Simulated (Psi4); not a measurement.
# GaH2O2F (SMILES [OH][Ga]([OH])[F]) at M06-2X/6-31G(d) (spherical functions)

What is the vertical ionisation energy of GaH2O2F at M06-2X/6-31G* (spherical functions)? 

The calculation is run with Psi4 1.11.

3 further runs of the same task are left out: 3 that didn't finish. Runs told in other sessions of the task aren't counted.

## (1) The structure to begin with

The species is GaH2O2F (6 atoms), meant as a singlet with charge 0. As SMILES, `[OH][Ga]([OH])[F]`. The coordinates come from a PBE0-D4/def2-TZVP relaxation. This is one conformer, not always the lowest.

Bond lengths: O1–Ga2 1.769 Å, Ga2–O3 1.762 Å, Ga2–F4 1.743 Å, O1–H5 0.960 Å, O3–H6 0.960 Å. Angles: O1–Ga2–O3 123.2°, O1–Ga2–F4 118.9°, O3–Ga2–F4 117.8°, Ga2–O1–H5 113.2°, Ga2–O3–H6 112.9°.

## (2) Energy and forces at M06-2X/6-31G(d) (spherical functions)

job.py reads:

```python
import psi4

psi4.set_memory('2200 MB')
psi4.set_num_threads(1)
psi4.set_output_file('fgah2o2.out', False)

mol = psi4.geometry("""
0 1
O     -0.297200     1.351000    -0.574800
Ga    -0.068200    -0.342400    -0.117600
O      0.794400    -0.842300     1.335300
F     -0.722600    -1.588800    -1.144800
H     -0.788800     1.459000    -1.392800
H      1.124200    -0.100400     1.848500
symmetry c1
no_reorient
no_com
""")

psi4.set_options({
    'puream': True,
    'e_convergence': 1e-09,
    'd_convergence': 1e-08,
    'scf_type': 'pk',
    'dft_radial_points': 99,
    'dft_spherical_points': 590,
})

E, wfn = psi4.gradient("m06-2x/6-31G*", molecule=mol, return_wfn=True)
psi4.oeprop(wfn, "MAYER_INDICES", "MULLIKEN_CHARGES", "DIPOLE")
print('gradient / Eh bohr^-1')
print(E.np.round(6))
print(f'energy = {wfn.energy():.10f} Eh')
```

On the command line:

```bash
$ python job.py
```

fgah2o2.out, shortened:

```text
[...]
  Running in c1 symmetry.
[...]
  Nuclear repulsion =  297.914371308642558
[...]
  Multiplicity = 1
[...]
  Nalpha       = 29
  Nbeta        = 29
[...]
    Number of basis functions: 78
[...]
   @RKS iter   1: -2174.42381089468427   -2.48747e+00   3.64569e-02 DIIS/ADIIS
[...]
   @RKS iter  13: -2176.04897556899959   -5.00222e-12   3.89343e-09 DIIS
[...]
    Orbital Energies [Eh]
    ---------------------
    Doubly Occupied:
       1A   -374.748857     2A    -46.664384     3A    -41.427076
       4A    -41.422608     5A    -41.422176     6A    -25.209606
       7A    -19.647963     8A    -19.647513     9A     -5.807480
      10A     -4.085244    11A     -4.076535    12A     -4.075534
      13A     -1.271656    14A     -1.127505    15A     -1.121268
      16A     -1.028359    17A     -1.027417    18A     -1.022009
      19A     -1.009529    20A     -1.007154    21A     -0.597965
      22A     -0.567321    23A     -0.518394    24A     -0.479419
      25A     -0.475752    26A     -0.440620    27A     -0.418448
      28A     -0.416760    29A     -0.396138
[...]
  @RKS Final Energy: -2176.04897556899959
   => Energetics <=
    Nuclear Repulsion Energy =            297.9143713086425578
    One-Electron Energy =               -3626.2990637029743084
    Two-Electron Energy =                1201.4266505681750914
    DFT Exchange-Correlation Energy =     -49.0909337428426653
    Empirical Dispersion Energy =           0.0000000000000000
    VV10 Nonlocal Energy =                  0.0000000000000000
    Total Energy =                      -2176.0489755689991398
[...]
  -Total Gradient:
     Atom            X                  Y                   Z
    ------   -----------------  -----------------  -----------------
       1       -0.002528619466    -0.006374129277    -0.003897754901
       2        0.002867927760     0.004915169823     0.004512439543
       3       -0.001575258708     0.007149102722    -0.002930044590
       4        0.000242481190     0.000772510752     0.000370520817
       5        0.003430983815    -0.001068275795     0.005737430978
       6       -0.002442569353    -0.005220787005    -0.003808741689
[...]
 Multipole Moments:
 ------------------------------------------------------------------------------------
     Multipole            Electronic (a.u.)      Nuclear  (a.u.)        Total (a.u.)
 ------------------------------------------------------------------------------------
 L = 1.  Multiply by 2.5417464519 to convert [e a0] to [Debye]
 Dipole X            :          8.1520041           -8.1345151            0.0174890
 Dipole Y            :         37.6074744          -36.8220694            0.7854049
 Dipole Z            :         13.9952469          -14.0011698           -0.0059230
 Magnitude           :                                                    0.7856220
[...]
  Mulliken Charges: (a.u.)
   Center  Symbol    Alpha    Beta     Spin     Total
       1     O     4.39146  4.39146  0.00000 -0.78292
       2    GA    14.93111 14.93111  0.00000  1.13779
       3     O     4.38603  4.38603  0.00000 -0.77207
       4     F     4.74163  4.74163  0.00000 -0.48325
       5     H     0.27486  0.27486  0.00000  0.45029
       6     H     0.27492  0.27492  0.00000  0.45016
   Total alpha = 29.00000, Total beta = 29.00000, Total charge = -0.00000
  Mayer Bond Indices:
[...]
```

The script printed:

```text
gradient / Eh bohr^-1
[[-0.002529 -0.006374 -0.003898]
 [ 0.002868  0.004915  0.004512]
 [-0.001575  0.007149 -0.00293 ]
 [ 0.000242  0.000773  0.000371]
 [ 0.003431 -0.001068  0.005737]
 [-0.002443 -0.005221 -0.003809]]
energy = -2176.0489755690 Eh
```

It took 19 s on 1 thread of Intel Xeon 6975P-C (Granite Rapids), shared host; peak memory 1 GiB.

## (3) The doublet cation: the energy at UM06-2X/6-31G(d) (spherical functions)

input.inp reads:

```
memory 2200 MB

molecule {
  1 2
  O     -0.297200     1.351000    -0.574800
  Ga    -0.068200    -0.342400    -0.117600
  O      0.794400    -0.842300     1.335300
  F     -0.722600    -1.588800    -1.144800
  H     -0.788800     1.459000    -1.392800
  H      1.124200    -0.100400     1.848500
  symmetry c1
  no_reorient
  no_com
}

set reference uks
set puream true
set e_convergence 1e-09
set d_convergence 1e-08
set scf_type pk
set dft_radial_points 99
set dft_spherical_points 590
set maxiter 100

result, w = energy("m06-2x/6-31G*", return_wfn=True)
oeprop(w, "LOWDIN_CHARGES", "MAYER_INDICES", "QUADRUPOLE", title="M06-2X")
```

On the command line:

```bash
$ psi4 -n 1 input.inp input.out
```

input.out, shortened:

```text
[...]
  Running in c1 symmetry.
[...]
  Nuclear repulsion =  297.914371308642558
[...]
  Multiplicity = 2
[...]
  Nalpha       = 29
  Nbeta        = 28
[...]
    Number of basis functions: 78
[...]
   @UKS iter   1: -2173.98771746280590   -2.05138e+00   3.64291e-02 DIIS/ADIIS
[...]
   @UKS iter  19: -2175.60458935740689    3.18323e-12   2.79449e-09 DIIS
[...]
   @S^2 Observed:                7.774910324E-01
[...]
  @UKS Final Energy: -2175.60458935740689
   => Energetics <=
    Nuclear Repulsion Energy =            297.9143713086425578
    One-Electron Energy =               -3610.1513126062804986
    Two-Electron Energy =                1185.5179976638762582
    DFT Exchange-Correlation Energy =     -48.8856457236458013
    Empirical Dispersion Energy =           0.0000000000000000
    VV10 Nonlocal Energy =                  0.0000000000000000
    Total Energy =                      -2175.6045893574068941
  UHF NO Occupations:
  HONO-2 :   27  A 1.9995714
  HONO-1 :   28  A 1.9872396
[...]
 Multipole Moments:
 ------------------------------------------------------------------------------------
     Multipole            Electronic (a.u.)      Nuclear  (a.u.)        Total (a.u.)
 ------------------------------------------------------------------------------------
 L = 1.  Multiply by 2.5417464519 to convert [e a0] to [Debye]
 Dipole X            :          8.4295876           -8.1345151            0.2950725
 Dipole Y            :         37.8091110          -36.8220694            0.9870416
 Dipole Z            :         14.4081035          -14.0011698            0.4069337
 Magnitude           :                                                    1.1076615
 L = 2.  Multiply by 1.3450342976 to convert [e a0^2] to [Debye ang]
 Quadrupole XX       :        -62.9377212           44.5839229          -18.3537982
 Quadrupole XY       :         -6.3681719            4.3840269           -1.9841450
[...]
```

Wall time 30 s (1 thread of Intel Xeon 6975P-C (Granite Rapids), shared host); peak memory 1 GiB.

## (4) What came out

Level: M06-2X/6-31G* (spherical functions).

| quantity | value |
| --- | --- |
| singlet GaH2O2F: total energy | -2176.04898 Eh |
| singlet GaH2O2F: dipole moment | 2.00 D |
| singlet GaH2O2F: HOMO energy | -10.78 eV |
| singlet GaH2O2F: LUMO energy | -0.54 eV |
| singlet GaH2O2F: HOMO–LUMO gap | 10.24 eV |
| singlet GaH2O2F: largest force on an atom | 0.406 eV/Å |
| doublet cation: total energy | -2175.60459 Eh |
| doublet cation: HOMO energy (highest over α and β) | -16.77 eV |
| doublet cation: LUMO energy (lowest over α and β) | -13.57 eV |
| doublet cation: ⟨S²⟩ | 0.777 |
| vertical ionisation energy (to the doublet cation) | 12.092 eV |

The vertical ionisation energy comes to 12.09 eV (279 kcal/mol). The largest force (singlet GaH2O2F) is 0.41 eV/Å: the shape isn't a stationary point for this species at this level. −ε(HOMO) before ionisation, 10.78 eV, is 1.31 eV below this ionisation energy. Mulliken charges (singlet GaH2O2F) run from -0.78 on O1 to +1.14 on Ga2; they depend strongly on the basis.
